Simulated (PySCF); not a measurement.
# AlAsH₈OSi: core binding energies at several levels of theory

How much do the core binding energies of AlAsH₈OSi (`[H][As@OH25+]([H])([H])[AlH2-][O][SiH3]`) depend on the level of theory, and what does each level cost?

The runs use PySCF 2.14.0, with density-fitted response routines of our own; the level of theory stands in each step. All values are computed, except where a source is named. Atoms count from 0, in the outputs and in this text.

## 1. The starting structure

12 atoms, charge 0, multiplicity 1; geometry from: GFN2-xTB. The atoms were then displaced at random by about 0.01 Å, so the start is not that level's minimum.

Bonds of the start (Å): Si0–O1 1.65, O1–Al2 1.69, Al2–As3 2.62, Si0–H4 1.43, Si0–H5 1.49, Si0–H6 1.47, Al2–H7 1.55, Al2–H8 1.52, As3–H9 1.48, As3–H10 1.55, As3–H11 1.50.

## 2. Optimising the geometry at PBE0-D3(BJ)/def2-SVP

Job settings and geometry (Å):

```
{"job": {"xc": "PBE0", "basis": "def2-SVP", "d3": "d3bj", "grid": 1, "shake": 0.01, "kind": "geom"}, "charge": 0, "multiplicity": 1}
Si     2.056900    -0.033470     0.892530
O      0.998410    -0.186240    -0.367700
Al    -0.091020    -0.344750    -1.653880
As    -2.078900    -0.061630     0.024290
H      2.609540    -1.332810     1.144480
H      1.223070     0.472720     2.017320
H      3.053760     0.970790     0.485230
H     -0.376990     0.936970    -2.472720
H     -0.332150    -1.750530    -2.186690
H     -1.693360     1.351470     0.216500
H     -3.535680     0.298510     0.424300
H     -1.793900    -0.349300     1.467310
```

The run is started by

```bash
OMP_NUM_THREADS=1 python probes_run.py task.json out
```

The driver reads the jobs from task.json and runs them one after another.

Standard output:

```text
step   0  E = -2846.77933903  max force = 0.029388
step   1  E = -2846.79159641  max force = 0.015493
step   2  E = -2846.79375669  max force = 0.010813
step   3  E = -2846.79572874  max force = 0.009235
step   4  E = -2846.79636223  max force = 0.006253
step   5  E = -2846.79733997  max force = 0.002702
step   6  E = -2846.79758007  max force = 0.002146
step   7  E = -2846.79778021  max force = 0.002408
step   8  E = -2846.79787881  max force = 0.001634
step   9  E = -2846.79791309  max force = 0.000633
step  10  E = -2846.79792701  max force = 0.000534
step  11  E = -2846.79793833  max force = 0.000712
step  12  E = -2846.79794155  max force = 0.000592
step  13  E = -2846.79794783  max force = 0.000610
step  14  E = -2846.79795627  max force = 0.000391
optimisation converged
```

It took 1.8 min on 1 thread of Arm Neoverse V1, shared host; peak memory 0.52 GiB.

Step by step:

```tsv
step	energy from step 0 (eV)	largest force component (eV/Å)
0	0.0000	1.5112
1	-0.3335	0.7967
2	-0.3923	0.5560
3	-0.4460	0.4749
4	-0.4632	0.3215
5	-0.4898	0.1389
6	-0.4964	0.1104
7	-0.5018	0.1238
8	-0.5045	0.0840
9	-0.5054	0.0326
10	-0.5058	0.0275
11	-0.5061	0.0366
12	-0.5062	0.0304
13	-0.5064	0.0314
14	-0.5066	0.0201
```

Distances of close pairs at the start and the end, largest changes first:

```tsv
bond	before (Å)	after (Å)	change (Å)
Al2–H8	1.523	1.594	+0.071
Si0–H4	1.434	1.497	+0.063
Al2–As3	2.617	2.678	+0.061
Al2–H7	1.548	1.593	+0.045
As3–H10	1.553	1.511	-0.042
As3–H9	1.477	1.511	+0.033
O1–Al2	1.693	1.724	+0.031
Si0–H6	1.472	1.497	+0.024
```

The next job starts from the end point, and lists it.

```tsv
at the end point	value
point group (found at 0.08 Å tolerance)	C1
rotational constants (GHz, main isotopes)	4.494, 0.953, 0.810
dipole moment (D)	4.01
```

## 3. X-ray photoelectron lines: SCAN, X2C

Job settings and geometry (Å):

```
{"job": {"kind": "xps"}, "charge": 0, "multiplicity": 1}
Si     2.288923    -0.085236     0.776379
O      1.092870    -0.168131    -0.335016
Al    -0.145010    -0.320008    -1.524748
As    -2.154836     0.279532     0.141023
H      2.813451    -1.446097     1.115426
H      1.778387     0.534660     2.043452
H      3.432157     0.746684     0.285969
H     -0.339584     0.897916    -2.532521
H     -0.626038    -1.794465    -1.890777
H     -2.172047     1.622559     0.832760
H     -3.600529     0.274235    -0.299402
H     -2.328541    -0.569919     1.378405
```

With the program's defaults for keys left out, this is: delta-SCF UKS SCAN, pcX-2 on the ionised atom, pcseg-1 elsewhere, spin-free X2C.

Standard output:

```text
ground state, core basis on atom 0 (Si), 159 functions
  cycle   1  E = -2868.34182006  |g| = 8.08e-01
  cycle   2  E = -2867.63094871  |g| = 1.97e+00
  cycle   3  E = -2868.46809875  |g| = 1.14e-01
  cycle   4  E = -2868.47151987  |g| = 4.44e-02
  cycle   5  E = -2868.47215898  |g| = 8.83e-03
  cycle   6  E = -2868.47218154  |g| = 1.77e-03
  cycle   7  E = -2868.47218376  |g| = 4.71e-04
  E(ground) = -2868.39703666 Eh
hole in Si 1s of atom 0
  cycle   1  E = -2799.54438095  |g| = 4.35e+00
  cycle   2  E = -2798.26977369  |g| = 2.37e+00
  cycle   3  E = -2794.57191022  |g| = 2.32e+00
  cycle   4  E = -2800.48792264  |g| = 4.44e-01
  cycle   5  E = -2800.53993461  |g| = 3.61e-01
  cycle   6  E = -2800.58256489  |g| = 1.28e-01
  cycle   7  E = -2800.59137466  |g| = 2.82e-02
  cycle   8  E = -2800.59181867  |g| = 1.03e-02
  cycle   9  E = -2800.59189786  |g| = 2.37e-03
  cycle  10  E = -2800.59190245  |g| = 5.05e-04
  cycle  11  E = -2800.59190254  |g| = 1.25e-04
  E(ion) = -2800.52577559 Eh   <S^2> = 0.7522   hole on atom = 1.000   binding energy = 1846.871 eV
hole in Si 2p of atom 0
  cycle   1  E = -2864.20614624  |g| = 1.23e+00
  cycle   2  E = -2862.73022872  |g| = 1.45e+00
  cycle   3  E = -2864.30351179  |g| = 5.30e-01
  cycle   4  E = -2864.50532119  |g| = 1.50e-01
  cycle   5  E = -2864.50998125  |g| = 1.74e-01
  cycle   6  E = -2864.52143113  |g| = 3.04e-02
  cycle   7  E = -2864.52199130  |g| = 6.65e-03
  cycle   8  E = -2864.52202315  |g| = 2.35e-03
  cycle   9  E = -2864.52202631  |g| = 3.70e-04
  E(ion) = -2864.45935472 Eh   <S^2> = 0.7512   hole on atom = 1.003   binding energy = 107.150 eV
  2p3/2 = 106.912 eV   2p1/2 = 107.536 eV
ground state, core basis on atom 1 (O), 148 functions
  cycle   1  E = -2868.40576910  |g| = 1.14e-01
  cycle   2  E = -2868.40285752  |g| = 1.45e-01
  cycle   3  E = -2868.40620430  |g| = 5.20e-02
  cycle   4  E = -2868.40666795  |g| = 4.02e-03
  cycle   5  E = -2868.40667421  |g| = 5.43e-04
  cycle   6  E = -2868.40667450  |g| = 1.34e-04
  E(ground) = -2868.37065547 Eh
hole in O 1s of atom 1
  cycle   1  E = -2847.84080877  |g| = 2.23e+00
  cycle   2  E = -2847.43771718  |g| = 2.17e+00
  cycle   3  E = -2848.64118726  |g| = 3.58e-01
  cycle   4  E = -2848.67747247  |g| = 6.70e-02
  cycle   5  E = -2848.67959063  |g| = 2.29e-02
  cycle   6  E = -2848.68003851  |g| = 5.20e-03
  cycle   7  E = -2848.68006012  |g| = 1.45e-03
  cycle   8  E = -2848.68005909  |g| = 5.37e-04
  cycle   9  E = -2848.68006029  |g| = 1.57e-04
  E(ion) = -2848.64501750 Eh   <S^2> = 0.7620   hole on atom = 1.000   binding energy = 536.762 eV
ground state, core basis on atom 2 (Al), 159 functions
  cycle   1  E = -2868.44180358  |g| = 2.64e-01
  cycle   2  E = -2868.43597430  |g| = 2.10e-01
  cycle   3  E = -2868.43912660  |g| = 1.59e-01
  cycle   4  E = -2868.44400889  |g| = 1.51e-02
  cycle   5  E = -2868.44404311  |g| = 1.44e-03
  cycle   6  E = -2868.44404391  |g| = 4.98e-04
  E(ground) = -2868.37451949 Eh
hole in Al 1s of atom 2
  cycle   1  E = -2809.87213473  |g| = 3.97e+00
  cycle   2  E = -2810.08350663  |g| = 1.97e+00
  cycle   3  E = -2810.67627347  |g| = 5.49e-01
  cycle   4  E = -2810.83540770  |g| = 2.92e-01
  cycle   5  E = -2810.86773844  |g| = 1.47e-01
  cycle   6  E = -2810.87735535  |g| = 2.31e-02
  cycle   7  E = -2810.87758775  |g| = 5.75e-03
  cycle   8  E = -2810.87761020  |g| = 2.02e-03
  cycle   9  E = -2810.87761281  |g| = 6.05e-04
  cycle  10  E = -2810.87761231  |g| = 1.15e-04
  E(ion) = -2810.81156876 Eh   <S^2> = 0.7519   hole on atom = 1.000   binding energy = 1566.368 eV
hole in Al 2p of atom 2
  cycle   1  E = -2865.21001993  |g| = 1.07e+00
  cycle   2  E = -2865.18086716  |g| = 9.00e-01
  cycle   3  E = -2865.46863131  |g| = 1.88e-01
  cycle   4  E = -2865.48863900  |g| = 1.02e-01
  cycle   5  E = -2865.49105802  |g| = 6.31e-02
  cycle   6  E = -2865.49295180  |g| = 5.86e-03
  cycle   7  E = -2865.49296645  |g| = 1.74e-03
  cycle   8  E = -2865.49296657  |g| = 3.50e-04
  E(ion) = -2865.43081224 Eh   <S^2> = 0.7522   hole on atom = 1.003   binding energy = 80.102 eV
  2p3/2 = 79.708 eV   2p1/2 = 80.227 eV
```

Run time: 28 s. Hardware: 1 thread of Arm Neoverse V1, shared host; peak memory 0.49 GiB.

Binding energies by hole, beside the orbital energy of the ground state; the difference holds orbital relaxation and, for a density functional, its self-interaction error:

```tsv
hole	stands for	environment	ΔSCF (eV; 2p as the shell's mean)	−ε (eV)	⟨S²⟩
Si1s on Si0	Si0	silicon bonded to O, 3 H	1846.87	1793.4	0.752
Si2p on Si0	Si0	silicon bonded to O, 3 H	107.12	96.1	0.751
O1s on O1	O1	oxygen bonded to Al, Si	536.76	515.6	0.762
Al1s on Al2	Al2	aluminium bonded to As, O, 2 H	1566.37	1517.7	0.752
Al2p on Al2	Al2	aluminium bonded to As, O, 2 H	79.88	70.2	0.752
```

With the spin-orbit splitting: Si0 2p3/2 106.91, 2p1/2 107.54 eV; Al2 2p3/2 79.71, 2p1/2 80.23 eV. The table gives each 2p level as the mean over the whole 2p shell (two parts 2p3/2, one part 2p1/2), which differs a little from the single hole in the log.

## 4. Core-electron binding energies: B3LYP, X2C

The job, as its differences from that of step 3:

```diff
@@ -1,2 +1,2 @@
-{"job": {"kind": "xps"}, "charge": 0, "multiplicity": 1}
+{"job": {"kind": "xps", "xc": "B3LYP"}, "charge": 0, "multiplicity": 1}
 Si     2.288923    -0.085236     0.776379
```

Level: delta-SCF UKS B3LYP, pcX-2 on the ionised atom, pcseg-1 elsewhere, spin-free X2C.

Standard output:

```text
ground state, core basis on atom 0 (Si), 159 functions
  cycle   1  E = -2868.19246365  |g| = 8.21e-01
  cycle   2  E = -2867.69109263  |g| = 1.75e+00
  cycle   3  E = -2868.32222649  |g| = 7.87e-02
  cycle   4  E = -2868.32384387  |g| = 2.76e-02
  cycle   5  E = -2868.32406098  |g| = 5.04e-03
  cycle   6  E = -2868.32406379  |g| = 7.11e-04
  cycle   7  E = -2868.32406642  |g| = 2.33e-04
  E(ground) = -2868.32592004 Eh
hole in Si 1s of atom 0
  cycle   1  E = -2799.43406370  |g| = 4.38e+00
  cycle   2  E = -2799.13036915  |g| = 2.19e+00
  cycle   3  E = -2800.07271753  |g| = 8.10e-01
  cycle   4  E = -2800.49011242  |g| = 1.31e-01
  cycle   5  E = -2800.49695511  |g| = 8.70e-02
  cycle   6  E = -2800.49953320  |g| = 3.98e-02
  cycle   7  E = -2800.50015948  |g| = 3.77e-03
  cycle   8  E = -2800.50016816  |g| = 1.82e-03
  cycle   9  E = -2800.50017309  |g| = 5.44e-04
  cycle  10  E = -2800.50017345  |g| = 1.52e-04
  E(ion) = -2800.50213464 Eh   <S^2> = 0.7517   hole on atom = 1.000   binding energy = 1845.579 eV
hole in Si 2p of atom 0
  cycle   1  E = -2864.06602799  |g| = 1.22e+00
  cycle   2  E = -2864.12404853  |g| = 9.30e-01
  cycle   3  E = -2864.36622261  |g| = 2.12e-01
  cycle   4  E = -2864.37929018  |g| = 1.26e-01
  cycle   5  E = -2864.38510561  |g| = 2.33e-02
  cycle   6  E = -2864.38538290  |g| = 1.96e-03
  cycle   7  E = -2864.38538579  |g| = 5.19e-04
  cycle   8  E = -2864.38538537  |g| = 1.98e-04
  E(ion) = -2864.38734918 Eh   <S^2> = 0.7516   hole on atom = 1.002   binding energy = 107.174 eV
  2p3/2 = 106.946 eV   2p1/2 = 107.566 eV
ground state, core basis on atom 1 (O), 148 functions
  cycle   1  E = -2868.28343934  |g| = 7.19e-02
  cycle   2  E = -2868.28301343  |g| = 6.18e-02
  cycle   3  E = -2868.28345398  |g| = 3.89e-02
  cycle   4  E = -2868.28370818  |g| = 2.49e-03
  cycle   5  E = -2868.28370674  |g| = 2.44e-04
  E(ground) = -2868.28598740 Eh
hole in O 1s of atom 1
  cycle   1  E = -2847.73200816  |g| = 2.25e+00
  cycle   2  E = -2847.42947726  |g| = 2.14e+00
  cycle   3  E = -2848.54549614  |g| = 2.78e-01
  cycle   4  E = -2848.56677259  |g| = 3.95e-02
  cycle   5  E = -2848.56738945  |g| = 7.78e-03
  cycle   6  E = -2848.56743355  |g| = 1.86e-03
  cycle   7  E = -2848.56743551  |g| = 3.93e-04
  E(ion) = -2848.57005175 Eh   <S^2> = 0.7567   hole on atom = 1.000   binding energy = 536.498 eV
ground state, core basis on atom 2 (Al), 159 functions
  cycle   1  E = -2868.29581019  |g| = 1.50e-01
  cycle   2  E = -2868.29463686  |g| = 1.07e-01
  cycle   3  E = -2868.29547715  |g| = 7.68e-02
  cycle   4  E = -2868.29656342  |g| = 9.19e-03
  cycle   5  E = -2868.29657932  |g| = 5.51e-04
  cycle   6  E = -2868.29657544  |g| = 1.05e-04
  E(ground) = -2868.29876628 Eh
hole in Al 1s of atom 2
  cycle   1  E = -2809.75290413  |g| = 4.02e+00
  cycle   2  E = -2810.14054631  |g| = 1.88e+00
  cycle   3  E = -2810.66045296  |g| = 4.46e-01
  cycle   4  E = -2810.74547886  |g| = 2.44e-01
  cycle   5  E = -2810.76885437  |g| = 9.74e-02
  cycle   6  E = -2810.77305927  |g| = 7.81e-03
  cycle   7  E = -2810.77308841  |g| = 1.59e-03
  cycle   8  E = -2810.77309141  |g| = 3.36e-04
  E(ion) = -2810.77531942 Eh   <S^2> = 0.7517   hole on atom = 1.000   binding energy = 1565.293 eV
hole in Al 2p of atom 2
  cycle   1  E = -2865.07114243  |g| = 1.08e+00
  cycle   2  E = -2865.11802956  |g| = 8.21e-01
  cycle   3  E = -2865.34073385  |g| = 1.32e-01
  cycle   4  E = -2865.34961328  |g| = 7.67e-02
  cycle   5  E = -2865.35141295  |g| = 3.65e-02
  cycle   6  E = -2865.35203320  |g| = 1.51e-03
  cycle   7  E = -2865.35203163  |g| = 3.88e-04
  E(ion) = -2865.35426854 Eh   <S^2> = 0.7519   hole on atom = 1.003   binding energy = 80.124 eV
  2p3/2 = 79.863 eV   2p1/2 = 80.307 eV
```

Wall time 42 s (1 thread of Arm Neoverse V1, shared host); peak memory 0.59 GiB.

The holes in one table. −ε is the ground-state orbital energy:

```tsv
hole	stands for	environment	ΔSCF (eV; 2p as the shell's mean)	−ε (eV)	⟨S²⟩
Si1s on Si0	Si0	silicon bonded to O, 3 H	1845.58	1803.0	0.752
Si2p on Si0	Si0	silicon bonded to O, 3 H	107.15	98.7	0.752
O1s on O1	O1	oxygen bonded to Al, Si	536.50	519.8	0.757
Al1s on Al2	Al2	aluminium bonded to As, O, 2 H	1565.29	1526.9	0.752
Al2p on Al2	Al2	aluminium bonded to As, O, 2 H	80.01	72.4	0.752
```

With the spin-orbit splitting: Si0 2p3/2 106.95, 2p1/2 107.57 eV; Al2 2p3/2 79.86, 2p1/2 80.31 eV. The table gives each 2p level as the mean over the whole 2p shell (two parts 2p3/2, one part 2p1/2), which differs a little from the single hole in the log.

## 5. Core holes by ΔSCF: PBE0, X2C

The job, as its differences from that of step 4:

```diff
@@ -1,2 +1,2 @@
-{"job": {"kind": "xps", "xc": "B3LYP"}, "charge": 0, "multiplicity": 1}
+{"job": {"kind": "xps", "xc": "PBE0"}, "charge": 0, "multiplicity": 1}
 Si     2.288923    -0.085236     0.776379
```

With the program's defaults for keys left out, this is: delta-SCF UKS PBE0, pcX-2 on the ionised atom, pcseg-1 elsewhere, spin-free X2C.

Standard output:

```text
ground state, core basis on atom 0 (Si), 159 functions
  cycle   1  E = -2867.50018541  |g| = 7.57e-01
  cycle   2  E = -2867.17576610  |g| = 1.46e+00
  cycle   3  E = -2867.61334925  |g| = 6.06e-02
  cycle   4  E = -2867.61425216  |g| = 1.92e-02
  cycle   5  E = -2867.61435791  |g| = 3.53e-03
  cycle   6  E = -2867.61436173  |g| = 4.72e-04
  E(ground) = -2867.61604230 Eh
hole in Si 1s of atom 0
  cycle   1  E = -2798.75715734  |g| = 4.38e+00
  cycle   2  E = -2799.27313769  |g| = 1.83e+00
  cycle   3  E = -2799.71031107  |g| = 5.12e-01
  cycle   4  E = -2799.78568158  |g| = 3.11e-01
  cycle   5  E = -2799.82108523  |g| = 7.45e-02
  cycle   6  E = -2799.82367864  |g| = 4.89e-03
  cycle   7  E = -2799.82368894  |g| = 1.26e-03
  cycle   8  E = -2799.82368935  |g| = 2.84e-04
  E(ion) = -2799.82547804 Eh   <S^2> = 0.7518   hole on atom = 1.000   binding energy = 1844.675 eV
hole in Si 2p of atom 0
  cycle   1  E = -2863.37079315  |g| = 1.22e+00
  cycle   2  E = -2863.47537907  |g| = 8.52e-01
  cycle   3  E = -2863.67489340  |g| = 1.88e-01
  cycle   4  E = -2863.68523750  |g| = 1.07e-01
  cycle   5  E = -2863.68949211  |g| = 1.93e-02
  cycle   6  E = -2863.68968079  |g| = 1.58e-03
  cycle   7  E = -2863.68968138  |g| = 5.00e-04
  cycle   8  E = -2863.68968203  |g| = 1.86e-04
  E(ion) = -2863.69147051 Eh   <S^2> = 0.7520   hole on atom = 1.002   binding energy = 106.793 eV
  2p3/2 = 106.565 eV   2p1/2 = 107.182 eV
ground state, core basis on atom 1 (O), 148 functions
  cycle   1  E = -2867.57460670  |g| = 9.27e-02
  cycle   2  E = -2867.57432985  |g| = 5.19e-02
  cycle   3  E = -2867.57437443  |g| = 5.10e-02
  cycle   4  E = -2867.57481795  |g| = 1.59e-03
  cycle   5  E = -2867.57481967  |g| = 1.62e-04
  E(ground) = -2867.57693482 Eh
hole in O 1s of atom 1
  cycle   1  E = -2847.03789600  |g| = 2.24e+00
  cycle   2  E = -2846.85301742  |g| = 2.03e+00
  cycle   3  E = -2847.85890464  |g| = 2.57e-01
  cycle   4  E = -2847.87731197  |g| = 3.52e-02
  cycle   5  E = -2847.87777640  |g| = 6.01e-03
  cycle   6  E = -2847.87780549  |g| = 1.71e-03
  cycle   7  E = -2847.87780788  |g| = 4.04e-04
  E(ion) = -2847.88019359 Eh   <S^2> = 0.7579   hole on atom = 1.000   binding energy = 535.976 eV
ground state, core basis on atom 2 (Al), 159 functions
  cycle   1  E = -2867.58661374  |g| = 1.88e-01
  cycle   2  E = -2867.58538575  |g| = 1.08e-01
  cycle   3  E = -2867.58581212  |g| = 9.38e-02
  cycle   4  E = -2867.58745816  |g| = 6.41e-03
  cycle   5  E = -2867.58746459  |g| = 4.01e-04
  E(ground) = -2867.58940860 Eh
hole in Al 1s of atom 2
  cycle   1  E = -2809.07493667  |g| = 4.02e+00
  cycle   2  E = -2809.58107855  |g| = 1.75e+00
  cycle   3  E = -2810.01899658  |g| = 3.76e-01
  cycle   4  E = -2810.07848968  |g| = 1.95e-01
  cycle   5  E = -2810.09406042  |g| = 7.32e-02
  cycle   6  E = -2810.09640420  |g| = 5.61e-03
  cycle   7  E = -2810.09642225  |g| = 1.09e-03
  cycle   8  E = -2810.09642225  |g| = 2.59e-04
  E(ion) = -2810.09840644 Eh   <S^2> = 0.7518   hole on atom = 1.000   binding energy = 1564.410 eV
hole in Al 2p of atom 2
  cycle   1  E = -2864.37509990  |g| = 1.08e+00
  cycle   2  E = -2864.46619886  |g| = 7.50e-01
  cycle   3  E = -2864.64785056  |g| = 1.12e-01
  cycle   4  E = -2864.65429577  |g| = 6.18e-02
  cycle   5  E = -2864.65550383  |g| = 3.00e-02
  cycle   6  E = -2864.65590772  |g| = 1.19e-03
  cycle   7  E = -2864.65590747  |g| = 3.91e-04
  E(ion) = -2864.65789936 Eh   <S^2> = 0.7525   hole on atom = 1.003   binding energy = 79.770 eV
  2p3/2 = 79.514 eV   2p1/2 = 79.955 eV
```

It took 41 s on 1 thread of Arm Neoverse V1, shared host; peak memory 0.59 GiB.

The holes in one table. −ε is the ground-state orbital energy:

```tsv
hole	stands for	environment	ΔSCF (eV; 2p as the shell's mean)	−ε (eV)	⟨S²⟩
Si1s on Si0	Si0	silicon bonded to O, 3 H	1844.68	1806.7	0.752
Si2p on Si0	Si0	silicon bonded to O, 3 H	106.77	99.5	0.752
O1s on O1	O1	oxygen bonded to Al, Si	535.98	522.0	0.758
Al1s on Al2	Al2	aluminium bonded to As, O, 2 H	1564.41	1530.3	0.752
Al2p on Al2	Al2	aluminium bonded to As, O, 2 H	79.66	73.0	0.753
```

With the spin-orbit splitting: Si0 2p3/2 106.57, 2p1/2 107.18 eV; Al2 2p3/2 79.51, 2p1/2 79.95 eV. The table gives each 2p level as the mean over the whole 2p shell (two parts 2p3/2, one part 2p1/2), which differs a little from the single hole in the log.

(Continued in part 2 of 3.)
